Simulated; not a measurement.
# CaSe (Fm-3m): how far a G0W0 gap depends on its settings, part 2 of 2

Plane waves.

### Step 4. From PBE, 25 empty bands, 100 eV

Input file input.yaml:

```yaml
crystal:
  lattice:
    - [0.0, 2.9675351129, 2.9675351129]
    - [2.9675351129, 0.0, 2.9675351129]
    - [2.9675351129, 2.9675351129, 0.0]
  atoms:
    - { symbol: Ca, position: [0.0, 0.0, 0.0] }
    - { symbol: Se, position: [0.5, 0.5, 0.5] }
kpoints:
  mp_grid: { grid: [4, 4, 4] }
hamiltonian:
  xc: pbe
scf:
  occupations: { method: fixed }
gw:
  n_empty_bands: 25
  ecut_chi: 100
  qp_bands: [v1, c1]
  qp_kpoints: band_edges
  screening: { model: contour_deformation }
```

The run is started by

```sh
dft run input.yaml --threads 4 --pin off --max-ram 3686MiB --backend cpu --events-out ev --progress --plain --runs-dir out
```

Log:

```text
Warning: RAYON_NUM_THREADS=4 ignored (pool sized by the plan → 4); use --threads N
Engine: dft, x86_64-unknown-linux-gnu
Pseudopotentials: kind: paw
Pseudopotential: Ca, paw, valence charge 10, recommended cutoff 420 eV (normal), Ca.paw
Pseudopotential: Se, paw, valence charge 16, recommended cutoff 420 eV (normal), Se.paw
Functional definition: PBE
  parameter kappa = 0.804
  parameter beta = 0.06672455060314922
  exchange = pbe_x(kappa = kappa, mu = beta*pi^2/3)
  correlation = pbe_c(beta = beta)
Crystal: 2 atoms, lattice volume = 52.266 Å³
Basis set: ecut = 420 eV, 965 PW (Γ)
Bands: 17, of which v1, the nominal top of the filled ones, is band 13 counted from 1 (12 counted from 0)
Symmetry: 48 space group operations
Space group: Fm-3m (ITA 225), of the structure as read, at distance tolerance 3.7e-5 Å
k-points: 8 of 64
Non-local potential: Ca, projectors of the file, l = 0: 3, l = 1: 2, l = 2: 2
Non-local potential: Se, projectors of the file, l = 0: 2, l = 1: 2, l = 2: 3, l = 3: 1
PAW form: soft (Blöchl's): semilocal exchange-correlation on the pseudo side does not see the compensation charge
PAW one-centre angular grid: Ca, 110 points (default); XC on 64 Gauss nodes
PAW one-centre angular grid: Se, 590 points (default); XC on 64 Gauss nodes
Initial density: superposition of atomic densities (neutral atoms: chi_scale 0, normalization atom), corrected by the library's trained network
Initial wavefunctions: pseudopotential atomic-orbital guess
Functional: x = pbe(κ = 0.804, μ = 0.2195149727645171), c = pbe(β = 0.06672455060314922)
SCF iter   1: F=—  HF=-7289.986313 eV  |F-HF|=—  |Δ(HF+E_count)|=         —  Δρ=4.02e-4  dr2=9.11e-5  ethr=1.77e-3  ⟨swp⟩=4.2  Hψ=649  notcnv=0  defer=3
preconditioner: auto → none  [insulator: Δε(μ)=2.047 eV  Ē_g=8.871 eV  n_scr=14 (ndim 8)  ℏωp=14.5 eV  f_vac=0.002  ε∞_Penn≈3.7]
SCF iter   2: F=—  HF=-7289.986224 eV  |F-HF|=—  |Δ(HF+E_count)|=   8.90e-5  Δρ=4.10e-4  dr2=1.63e-4  ethr=3.50e-7  ⟨swp⟩=2.2  Hψ=325  notcnv=0  defer=13
SCF iter   3: F=—  HF=-7289.986184 eV  |F-HF|=—  |Δ(HF+E_count)|=   4.08e-5  Δρ=1.96e-4  dr2=3.29e-5  ethr=3.50e-7  ⟨swp⟩=2.2  Hψ=195  notcnv=0  defer=15
SCF iter   4: F=—  HF=-7289.986189 eV  |F-HF|=—  |Δ(HF+E_count)|=   5.45e-6  Δρ=4.46e-5  dr2=1.50e-6  ethr=1.26e-7  ⟨swp⟩=2.4  Hψ=223  notcnv=0  defer=13
SCF iter   5: F=—  HF=-7289.986189 eV  |F-HF|=—  |Δ(HF+E_count)|=   1.04e-7  Δρ=2.04e-5  dr2=4.26e-7  ethr=5.77e-9  ⟨swp⟩=2.0  Hψ=170  notcnv=0  defer=13
SCF iter   6: F=-7289.986189 eV  HF=-7289.986189 eV  |F-HF|=9.46e-8  |Δ(HF+E_count)|=   1.35e-7  Δρ=8.75e-6  dr2=8.72e-8  ethr=3.85e-10  ⟨swp⟩=5.1  Hψ=623  notcnv=0
SCF 1 converged in 6 iterations: F = -7289.986189 eV  dr2 = 8.72e-8
NSCF: frozen V_eff on 8 k-points
G₀W₀ screening: q 1/8
G₀W₀ screening: q 2/8 (q-point 5)
G₀W₀ screening: q 3/8 (q-point 6)
G₀W₀ screening: q 4/8 (q-point 2)
G₀W₀ screening: q 5/8 (q-point 4)
G₀W₀ screening: q 6/8 (q-point 8)
G₀W₀ screening: q 7/8 (q-point 3)
G₀W₀ screening: q 8/8 (q-point 7)
G₀W₀ self-energy: k 1/3
G₀W₀ self-energy: k 2/3
G₀W₀ self-energy: k 3/3
NSCF: frozen V_eff on 1 k-points
SCF converged after 6 iterations
Free energy (F): -7289.986189 eV
Harris-Foulkes:  -7289.986189 eV  (|F-HF|=9.46e-8)
Internal energy: -7289.986189 eV  (E = F + TS)
E sigma→0 (E₀):  -7289.986189 eV
Fermi energy:    6.972883 eV
--- Per-component energies (eV) ---
  E_band       = -513.575444
  E_kinetic    = 398.489545
  E_local      = -3217.156491  (includes V_loc(G=0)·N_el)
  E_nonlocal   = -533.264884
  E_hartree    = 1477.203595
  E_xc         = -243.180397
  E_vxc        = -271.670088  (∫ρ·V_xc dr)
  E_paw        = -2769.019989  (= ΣΔE_a)
  E_vpaw       = 155.628814  (= ΣTr[D̂ρ^β])
  E_aug_tail   = -0.000596  (compensation charges beyond the density's cutoff)
  E_ewald      = -2403.056974
  E_smearing   = -0.000000  (= −TS)
  E_closure    = -0.000000  (closes the sum)
  Σ components = -7289.986189   (vs F -7289.986189, Δ=0.00e0)
--- Band table (eV; the first three rows and the last of 8) ---
  k-point 0: bands = ["-38.8628", "-38.8628", "-38.8575", "-38.8575", "-38.8575", "-32.8348", "-13.8250", "-13.8250", "-13.8250", "-4.7879", "6.9729", "6.9729", "6.9729", "10.2619", "10.6766", "10.6766", "10.6766"]
  k-point 1: bands = ["-38.8628", "-38.8628", "-38.8575", "-38.8575", "-38.8575", "-32.8317", "-13.8798", "-13.8286", "-13.8286", "-4.4696", "4.9928", "6.2874", "6.2874", "10.6864", "11.3925", "11.3925", "12.6059"]
  k-point 2: bands = ["-38.8628", "-38.8628", "-38.8575", "-38.8574", "-38.8574", "-32.8285", "-13.9331", "-13.8321", "-13.8321", "-4.1130", "3.7309", "5.7994", "5.7994", "11.4720", "12.4125", "12.4401", "12.4401"]
  k-point 7: bands = ["-38.8629", "-38.8627", "-38.8574", "-38.8574", "-38.8573", "-32.8262", "-13.8798", "-13.8798", "-13.8623", "-4.1359", "5.0146", "5.0146", "5.3224", "11.3584", "11.3584", "12.1832", "12.6570"]
--- G₀W₀: contour deformation, 6 samples at zero and on the imaginary axis and 2 off it, 64 q-points, 25 empty bands' worth ---
  eigenvalues of the whole cell's RPA ε∞ on this k-mesh (on a slab, of 1 + 4πα/V) = 5.7863, 5.7863, 5.7863; static W/v taken at q = 0 is 0.172823
  bands read: the sum over 38 bands ends inside a degenerate multiplet in 2 slots, whose members it reads at an even weight; the widest, k=0: bands 38 to 40 (counted from 1) at 1/3 each
  gw.qp_kpoints: band_edges: 3 of 8 stored k-points solved, in 1 pass; an edge of the gap read off the rows below is read off those points alone
    valence top: of the k-points left out ik 1 came nearest to being solved in a further pass, in band 13 (counted from 1, as in the quasiparticle table): it holds the edge there only if its correction is more favourable than any solved in that band by at least 0.685 eV; those differ by 0.172 eV
    conduction bottom: of the k-points left out ik 4 came nearest to being solved in a further pass, in band 14 (counted from 1, as in the quasiparticle table): it holds the edge there only if its correction is more favourable than any solved in that band by at least 1.015 eV; those differ by 0.517 eV
    ik  band        ε_KS         Σx   Σc(E_QP)       V_xc       Z   E_QP_lin       E_QP  E_QP is
     0    13      6.9729   -17.5383     2.4213   -14.8716  0.7760     6.7266     6.7274  root
     0    14     10.2619    -6.8241    -3.4958   -11.1345  0.8043    11.0858    11.0764  root
     3    13      6.3693   -17.0174     2.4978   -14.1861  0.7708     6.0340     6.0357  root
     3    14      9.7079    -5.8844    -3.8527   -11.0688  0.7911    11.0704    11.0396  root
     6    13      6.0483   -17.1001     2.6606   -14.0223  0.7668     5.6282     5.6311  root
     6    14      9.0205    -5.6630    -3.5788   -10.3943  0.7970    10.1933    10.1729  root
```

It took 1.1 s on 4 threads of Intel Xeon 6975P-C (Granite Rapids), shared host; peak memory 0.34 GiB.

With 25 empty bands and 100 eV for the screening, the 4×4×4 mesh shows 2.05 eV for PBE and 3.45 eV for the quasiparticles (+1.40 eV). The renormalisation factors Z of the two edge bands lie between 0.77 and 0.80.

### Step 5. All runs side by side

What follows sums up all 2 parts.

```
start  potentials   frequencies  empty bands  cutoff (eV)   mesh  Kohn-Sham gap (eV)  G0W0 gap (eV)
  PBE         PAW  pole at 5 eV           60           80  4×4×4                2.05           3.47
  PBE         PAW          full           30           40  4×4×4                2.05           3.31
  PBE         PAW          full           25          100  4×4×4                2.05           3.45
```

Gaps are those on each run's own mesh.

Over the runs in the table the G0W0 gap on the mesh spans 3.31 to 3.47 eV, and the shift from the starting levels +1.27 to +1.43 eV; where more than one setting differs between two runs, no single one explains their difference. G0W0 values are finite-basis, finite-mesh values.
